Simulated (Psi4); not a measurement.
**InCl2O (SMILES [O][In]([Cl])[Cl]): USVWN5/def2-SVPD (core potential)**

Aim: the vertical electron affinity of InCl2O at USVWN5/def2-SVPD (core potential), from 2 runs. 

The results are computed with Psi4 1.11.

13 further runs of the same task are left out: 10 that didn't finish, 3 set aside as unsound or not needed.

## Step 1: Starting point

The species is InCl2O (4 atoms), meant as a doublet with charge 0. SMILES: `[O][In]([Cl])[Cl]`. The coordinates come from a PBE0-D4/def2-TZVP relaxation.

Bond lengths: O1–In2 1.989 Å, In2–Cl3 2.293 Å, In2–Cl4 2.293 Å. Angles: O1–In2–Cl3 119.2°, O1–In2–Cl4 119.2°, Cl3–In2–Cl4 121.6°.

## Step 2: Energy and forces at USVWN5/def2-SVPD (core potential)

calc.inp reads:

```
memory 2.2 GB

molecule {
  0 2
  O
  In 1 1.989397
  Cl 2 2.293486 1 119.18722
  Cl 2 2.293431 1 119.19248 3 -179.99447
  units angstrom
  symmetry c1
  no_reorient
  no_com
}

set {
  basis                def2-SVPD
  reference            uks
  puream               true
  e_convergence        1e-09
  d_convergence        1e-08
  scf_type             pk
  dft_radial_points    99
  dft_spherical_points 590
  maxiter              100
}

e_tot, wfn = gradient("scf", dft_functional={"name": "SVWN5", "x_functionals": {"LDA_X": {}}, "c_functionals": {"LDA_C_VWN": {}}}, return_wfn=True)
oeprop(wfn, "MULLIKEN_CHARGES", "WIBERG_LOWDIN_INDICES", "LOWDIN_CHARGES")
```

Launch:

```
$ psi4 -n 1 calc.inp calc.out
```

calc.out, cut to the lines that bear on the results:

```text
[...]
    !!!  WARNING: ECP capability is in beta. Please check occupations closely.  !!!
[...]
  Running in c1 symmetry.
[...]
  Nuclear repulsion =  286.555128827774297
[...]
  Multiplicity = 2
[...]
  Nalpha       = 32
  Nbeta        = 31
[...]
    Number of basis functions: 109
[...]
   @UKS iter   1: -1180.73220556026308   -1.27837e-01   1.08968e-02 DIIS/ADIIS
[...]
   @UKS iter  15: -1181.62773841029980   -8.41283e-12   9.15630e-09 DIIS
[...]
   @S^2 Observed:                7.577309572E-01
[...]
    Orbital Energies [Eh]
    ---------------------
    Alpha Occupied:
       1A   -100.309665     2A   -100.309646     3A    -18.705217
       4A     -9.169083     5A     -9.169061     6A     -7.034027
       7A     -7.034010     8A     -7.026014     9A     -7.026006
      10A     -7.025360    11A     -7.025348    12A     -4.542322
      13A     -2.989581    14A     -2.985587    15A     -2.983118
      16A     -0.887745    17A     -0.800123    18A     -0.798595
      19A     -0.762609    20A     -0.760295    21A     -0.745921
      22A     -0.730216    23A     -0.725089    24A     -0.441587
      25A     -0.383098    26A     -0.358748    27A     -0.350706
      28A     -0.331162    29A     -0.312785    30A     -0.311424
      31A     -0.310593    32A     -0.308966
[...]
  @UKS Final Energy: -1181.62773841029980
   => Energetics <=
    Nuclear Repulsion Energy =            286.5551288277742970
    One-Electron Energy =               -2278.6453256223603603
    Two-Electron Energy =                 888.2998314346559710
    DFT Exchange-Correlation Energy =     -77.8373730503697630
    Empirical Dispersion Energy =           0.0000000000000000
    VV10 Nonlocal Energy =                  0.0000000000000000
    Total Energy =                      -1181.6277384102997985
[...]
 Multipole Moments:
 ------------------------------------------------------------------------------------
     Multipole            Electronic (a.u.)      Nuclear  (a.u.)        Total (a.u.)
 ------------------------------------------------------------------------------------
 L = 1.  Multiply by 2.5417464519 to convert [e a0] to [Debye]
 Dipole X            :          0.0022912           -0.0022022            0.0000890
 Dipole Y            :          0.0018548           -0.0017176            0.0001373
 Dipole Z            :        -14.0917948           14.2815692            0.1897744
 Magnitude           :                                                    0.1897744
[...]
  -Total Gradient:
     Atom            X                  Y                   Z
    ------   -----------------  -----------------  -----------------
       1       -0.000000906855    -0.000000118314     0.003587562930
       2        0.000001815309     0.000012892111     0.004434928881
       3       -0.000000747984     0.006560025111    -0.003991479572
       4       -0.000000086023    -0.006572786502    -0.003999302592
[...]
  Mulliken Charges: (a.u.)
   Center  Symbol    Alpha    Beta     Spin     Total
       1     O     4.74257  3.71231  1.03026 -0.45488
       2    IN     9.79697  9.85596 -0.05899  1.34706
       3    CL     8.73024  8.71586  0.01437 -0.44610
       4    CL     8.73022  8.71586  0.01436 -0.44609
   Total alpha = 32.00000, Total beta = 31.00000, Total charge =  0.00000
  Lowdin Charges: (a.u.)
   Center  Symbol    Alpha    Beta     Spin     Total
       1     O     4.71131  3.72586  0.98545 -0.43717
       2    IN    10.17196 10.18266 -0.01070  0.64538
[...]
```

Run time: 29 s. Hardware: 1 thread of Intel Xeon Platinum 8259CL at 2.50GHz (Skylake/Cascade Lake), shared host; peak memory 0.62 GiB.

## Step 3: The singlet anion, same level

calc.in reads:

```
memory 2200 MB

molecule m {
  -1 1
  O      1.14574095     1.91618229     3.15130729
  In     0.05990432     0.03023562     0.08579357
  Cl     1.40142089    -4.05346254    -0.46903002
  Cl    -2.50218636     1.99309414    -2.80662124
  units bohr
  symmetry c1
  no_reorient
  no_com
}

set {
  basis                def2-SVPD
  puream               true
  e_convergence        1e-09
  d_convergence        1e-08
  scf_type             pk
  dft_radial_points    99
  dft_spherical_points 590
}

result, w = gradient('scf', dft_functional={"name": "SVWN5", "x_functionals": {"LDA_X": {}}, "c_functionals": {"LDA_C_VWN": {}}}, return_wfn=True)
```

Launch:

```
$ psi4 -n 1 calc.in calc.out
```

calc.out, cut to the lines that bear on the results:

```text
[...]
    !!!  WARNING: ECP capability is in beta. Please check occupations closely.  !!!
[...]
  Running in c1 symmetry.
[...]
  Nuclear repulsion =  286.555074981076018
[...]
  Multiplicity = 1
[...]
  Nalpha       = 32
  Nbeta        = 32
[...]
    Number of basis functions: 109
[...]
   @RKS iter   1: -1181.00151907467853   -3.59271e-01   1.09265e-02 ADIIS/DIIS
[...]
   @RKS iter  15: -1181.76955660261092   -5.68434e-12   4.90008e-09 DIIS
[...]
  @RKS Final Energy: -1181.76955660261092
   => Energetics <=
    Nuclear Repulsion Energy =            286.5550749810760180
    One-Electron Energy =               -2291.8715454263779066
    Two-Electron Energy =                 901.6496307674519812
    DFT Exchange-Correlation Energy =     -78.1027169247609123
    Empirical Dispersion Energy =           0.0000000000000000
    VV10 Nonlocal Energy =                  0.0000000000000000
    Total Energy =                      -1181.7695566026109191
[...]
 Multipole Moments:
 ------------------------------------------------------------------------------------
     Multipole            Electronic (a.u.)      Nuclear  (a.u.)        Total (a.u.)
 ------------------------------------------------------------------------------------
 L = 1.  Multiply by 2.5417464519 to convert [e a0] to [Debye]
 Dipole X            :          7.8596148           -8.2890947           -0.4294798
 Dipole Y            :         18.3902015          -19.0618565           -0.6716549
 Dipole Z            :         27.5453464          -28.6739481           -1.1286017
 Magnitude           :                                                    1.3817797
[...]
  -Total Gradient:
     Atom            X                  Y                   Z
    ------   -----------------  -----------------  -----------------
       1        0.009068053907     0.015747273803     0.025596612085
       2       -0.021742378337    -0.037743615715    -0.061370475277
       3       -0.006102904005     0.030249711250     0.010425558187
       4        0.018768468559    -0.008268489784     0.025323794949
[...]
```

It took 23 s on 1 thread of Intel Xeon Platinum 8259CL at 2.50GHz (Skylake/Cascade Lake), shared host; peak memory 0.62 GiB.

## Step 4: Results

At USVWN5/def2-SVPD (core potential):

| quantity | value |
| --- | --- |
| doublet InCl2O: total energy | -1181.62774 Eh |
| doublet InCl2O: dipole moment | 0.48 D |
| doublet InCl2O: HOMO energy (highest over α and β) | -7.72 eV |
| doublet InCl2O: LUMO energy (lowest over α and β) | -7.45 eV |
| doublet InCl2O: ⟨S²⟩ | 0.758 |
| doublet InCl2O: largest force on an atom | 0.396 eV/Å |
| singlet anion: total energy | -1181.76956 Eh |
| singlet anion: HOMO energy | -0.42 eV |
| singlet anion: LUMO energy | 1.24 eV |
| singlet anion: HOMO–LUMO gap (to an unbound level, set by the basis) | 1.66 eV |
| singlet anion: largest force on an atom | 3.870 eV/Å |
| vertical electron affinity (to the singlet anion) | 3.859 eV |

**Reading.** At fixed nuclei the extra electron is bound by 3.86 eV (372 kJ/mol). The largest force (doublet InCl2O) is 0.40 eV/Å: the shape isn't a stationary point for this species at this level.
